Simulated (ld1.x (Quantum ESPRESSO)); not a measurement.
**Pseudopotential generation for zirconium: ultrasoft, LDA (PW92)**

Aim: build the potential from the settings below, then test how well it stands in for the atom: other configurations, scattering, ghost states and the plane-wave cutoff that it needs.

Program: ld1.x (Quantum ESPRESSO) 7.5. Reference atom: LDA (PW92), scalar-relativistic, spherical and spin-unpolarised. All values are calculated.

### Step 1. The design

The settings as typed:

| Quantity | Value |
| --- | --- |
| element | zirconium (Zr, Z = 40) |
| type | ultrasoft |
| frozen core | [Kr] |
| valence charge | 4 |
| reference configuration | 4d2 5s2 5p0 |
| partial waves | 5s (bound): rcut 3.15, rcutus 3.60 bohr; 5s channel at 0.4 Ry: rcut 3.15, rcutus 3.60 bohr; 5p (bound, empty): rcut 3.90, rcutus 4.65 bohr; 5p channel at 3.35 Ry: rcut 3.90, rcutus 4.65 bohr; 4d (bound): rcut 1.45, rcutus 1.80 bohr; 4d channel at 0.35 Ry: rcut 1.45, rcutus 1.80 bohr |
| local potential | all-electron potential smoothed inside 1.75 bohr (lloc = -1) |
| core correction | Bessel-smoothed model core inside 1.00 bohr |
| augmentation charge | PSQ, inside the norm-conserving radii |

The nodes and maxima of the atom's own shells, from an earlier all-electron run, set the scale for the radii.

All-electron outer shells of the reference configuration (LDA (PW92), scalar-relativistic, ld1.x):

| shell | level (eV) | outermost node (bohr) | outermost maximum (bohr) |
| --- | --- | --- | --- |
| 4s | -54.52 | 0.55 | 1.08 |
| 4p | -32.51 | 0.56 | 1.17 |
| 5s | -4.59 | 1.47 | 3.11 |
| 4d | -3.73 | 0.58 | 1.61 |
| 5p | -1.55 | 1.70 | 4.15 |

### Step 2. The generation run

File Zr.in:

```
 &input
   title='Zr', zed=40., rel=1, dft='PW', iswitch=3,
   config='[Kr] 4d2 5s2 5p0',
   nld=3, rlderiv=5.05, eminld=-2.0, emaxld=5.0, deld=0.02
 /
 &inputp
   pseudotype=3, tm=.true., lloc=-1, rcloc=1.75,
   nlcc=.true., new_core_ps=.true., rcore=1.00,
   which_augfun='PSQ', rmatch_augfun_nc=.true.,
   file_pseudopw='Zr.UPF', file_wfcaegen='ae.wfc', file_wfcncgen='nc.wfc', file_beta='beta', file_chi='chi', file_wfcusgen='us.wfc'
 /
6
5S  1  0   2.00   0.00  3.15  3.60  0.0
5S  1  0   0.00   0.40  3.15  3.60  0.0
5P  2  1   0.00   0.00  3.90  4.65  0.0
5P  2  1   0.00   3.35  3.90  4.65  0.0
4D  3  2   2.00   0.00  1.45  1.80  0.0
4D  3  2   0.00   0.35  1.45  1.80  0.0
 &test
   configts(1)='4d2 5s2 5p0'
 /
```

Started as:

```bash
ld1.x < Zr.in > Zr.out
```

The output, Zr.out (without the banner and most projector matrices):

```text
     Program LD1 v.7.5
     --------------------------- All-electron run ----------------------------

     Zr
     scalar relativistic calculation

     atomic number is 40.00
     dft =PW   lsd =0 sic =0 latt =0  beta=0.20 tr2=1.0E-14
     Exchange-correlation= PW
                           (   1   4   0   0   0   0   0)
     mesh =1225 r(mesh) = 100.59681 a.u. xmin = -7.00 dx = 0.01250
     1 Ry =  13.60569312 eV, c = 137.03599908

     n l     nl                  e(Ry)          e(Ha)          e(eV)
     1 0     1S 1( 2.00)     -1308.2102      -654.1051    -17799.1068
     2 0     2S 1( 2.00)      -181.3056       -90.6528     -2466.7888
     2 1     2P 1( 6.00)      -161.8104       -80.9052     -2201.5425
     3 0     3S 1( 2.00)       -29.6663       -14.8332      -403.6310
     3 1     3P 1( 6.00)       -23.3162       -11.6581      -317.2332
     4 0     4S 1( 2.00)        -4.0070        -2.0035       -54.5181
     4 1     4P 1( 6.00)        -2.3891        -1.1945       -32.5053
     3 2     3D 1(10.00)       -12.8578        -6.4289      -174.9399
     4 2     4D 1( 2.00)        -0.2745        -0.1373        -3.7348
     5 0     5S 1( 2.00)        -0.3373        -0.1686        -4.5890
     5 1     5P 1( 0.00)        -0.1137        -0.0568        -1.5468

     final scf error:  5.0E-15 reached in  39 iterations

     Etot =   -7189.194867 Ry,   -3594.597433 Ha,  -97813.979155 eV

     Ekin =    7389.820771 Ry,    3694.910386 Ha,  100543.633645 eV
     Encl =  -17318.651260 Ry,   -8659.325630 Ha, -235632.254344 eV
     Eh   =    2959.453707 Ry,    1479.726853 Ha,   40265.418949 eV
     Exc  =    -219.818085 Ry,    -109.909042 Ha,   -2990.777405 eV

     normalization and overlap integrals

     s(1S/1S) =  1.000000  <r> =   0.0371  <r2> =    0.0019  r(max) =   0.0241
     s(2S/2S) =  1.000000  <r> =   0.1628  <r2> =    0.0312  r(max) =   0.1368
     s(2P/2P) =  1.000000  <r> =   0.1418  <r2> =    0.0246  r(max) =   0.1093
     s(3S/3S) =  1.000000  <r> =   0.4594  <r2> =    0.2420  r(max) =   0.4111
     s(3P/3P) =  1.000000  <r> =   0.4628  <r2> =    0.2497  r(max) =   0.4010
     s(4S/4S) =  1.000000  <r> =   1.2117  <r2> =    1.6672  r(max) =   1.0764
     s(4P/4P) =  1.000000  <r> =   1.3688  <r2> =    2.1547  r(max) =   1.1748
     s(3D/3D) =  1.000000  <r> =   0.4528  <r2> =    0.2482  r(max) =   0.3451
     s(4D/4D) =  1.000000  <r> =   2.2959  <r2> =    6.6010  r(max) =   1.6058
     s(5S/5S) =  1.000000  <r> =   3.6949  <r2> =   15.5984  r(max) =   3.1147
     s(5P/5P) =  1.000000  <r> =   5.0707  <r2> =   29.8276  r(max) =   4.1521

     ------------------------ End of All-electron run ------------------------

     --------------------- Generating US pseudopotential ---------------------

      Generating local potential from pseudized AE potential:
      Matching radius rcloc =   1.7500

      Local pseudo, rcloc= 1.753 Estimated cut-off energy=     8.07 Ry

      Computing core charge for nlcc:

       r > 1.01 : true rho core
      Core charge pseudized with two Bessel functions
      Integrated core pseudo-charge :  12.30
      Wfc-us  5S rcutus= 3.619  Estimated cut-off energy=     3.57 Ry
      Wfc-us  5S rcutus= 3.619  Estimated cut-off energy=     5.49 Ry
      Wfc-us  5P rcutus= 4.647  Estimated cut-off energy=     3.54 Ry
      Wfc-us  5P rcutus= 4.647  Estimated cut-off energy=     6.07 Ry
      Wfc-us  4D rcutus= 1.797  Estimated cut-off energy=    34.67 Ry
      Wfc-us  4D rcutus= 1.797  Estimated cut-off energy=    36.22 Ry

     Q pseudized with Bessel functions
     Expected ecutrho=     184.5188 due to l1=  2   l2=  2

     ------------------- End of pseudopotential generation -------------------

     [... the all-electron block is printed once more ...]


     Computing logarithmic derivative in   5.03992
     Computing logarithmic derivative in   5.03992
     Computing the partial wave expansion
     R is outside the sphere for l=    0 j= 0.00
     R is outside the sphere for l=    0 j= 0.00
     R is outside the sphere for l=    1 j= 0.00
     R is outside the sphere for l=    1 j= 0.00
     R is outside the sphere for l=    2 j= 0.00
     R is outside the sphere for l=    2 j= 0.00

     ---------------------- Testing the pseudopotential ----------------------

     Zr
     scalar relativistic calculation

     atomic number is 40.00   valence charge is  4.00
     dft =PW   lsd =0 sic =0 latt =0  beta=0.20 tr2=1.0E-14
     mesh =1225 r(mesh) = 100.59681 xmin = -7.00 dx = 0.01250

     n l     nl             e AE (Ry)        e PS (Ry)    De AE-PS (Ry)
     3 2     4D   1( 2.00)       -0.27451       -0.27450       -0.00000
     1 0     5S   1( 2.00)       -0.33729       -0.33729        0.00000
     2 1     5P   1( 0.00)       -0.11369       -0.11369        0.00000

     eps = 1.6E-16  iter =  3

     Etot =   -7189.194867 Ry,   -3594.597433 Ha,  -97813.979155 eV
     Etotps =   -23.543869 Ry,     -11.771934 Ha,    -320.330653 eV

     Ekin =       5.724894 Ry,       2.862447 Ha,      77.891150 eV
     Encl =     -14.518910 Ry,      -7.259455 Ha,    -197.539831 eV
     Ehrt =       4.850379 Ry,       2.425189 Ha,      65.992762 eV
     Ecxc =     -20.428965 Ry,     -10.214482 Ha,    -277.950223 eV
     (Ecc =     -17.733040 Ry,      -8.866520 Ha,    -241.270298 eV)
     Epseu=       0.828733 Ry,       0.414367 Ha,      11.275489 eV

     ---------------------- End of pseudopotential test ----------------------
```

It took 1.9 s on 1 thread of Neoverse-V2, shared host. (Generation and the later configuration tests together.)

Partial waves on a coarse radial grid (AE all-electron, PS pseudo):

```
r (bohr)    5p AE   5p PS
   0.233   0.0731  0.0055
   0.465   0.0653  0.0216
   0.698  -0.1052  0.0476
   0.930  -0.1958  0.0817
   1.162  -0.1895  0.1224
   1.395  -0.1227  0.1677
   1.628  -0.0295  0.2152
   1.860   0.0682  0.2626
   2.093   0.1601  0.3082
   2.325   0.2404  0.3500
   2.558   0.3082  0.3871
   2.790   0.3630  0.4183
   3.023   0.4061  0.4434
   3.255   0.4383  0.4623
   3.488   0.4611  0.4754
   3.720   0.4755  0.4832
   3.953   0.4830  0.4863
   4.185   0.4844  0.4855
   4.418   0.4809  0.4811
   4.650   0.4734  0.4734
   4.883   0.4625  0.4625
   5.115   0.4491  0.4491
   5.348   0.4336  0.4336
   5.580   0.4167  0.4167
   5.813   0.3987  0.3987
   6.045   0.3801  0.3801
```

(Part 1 of 2 ends here.)
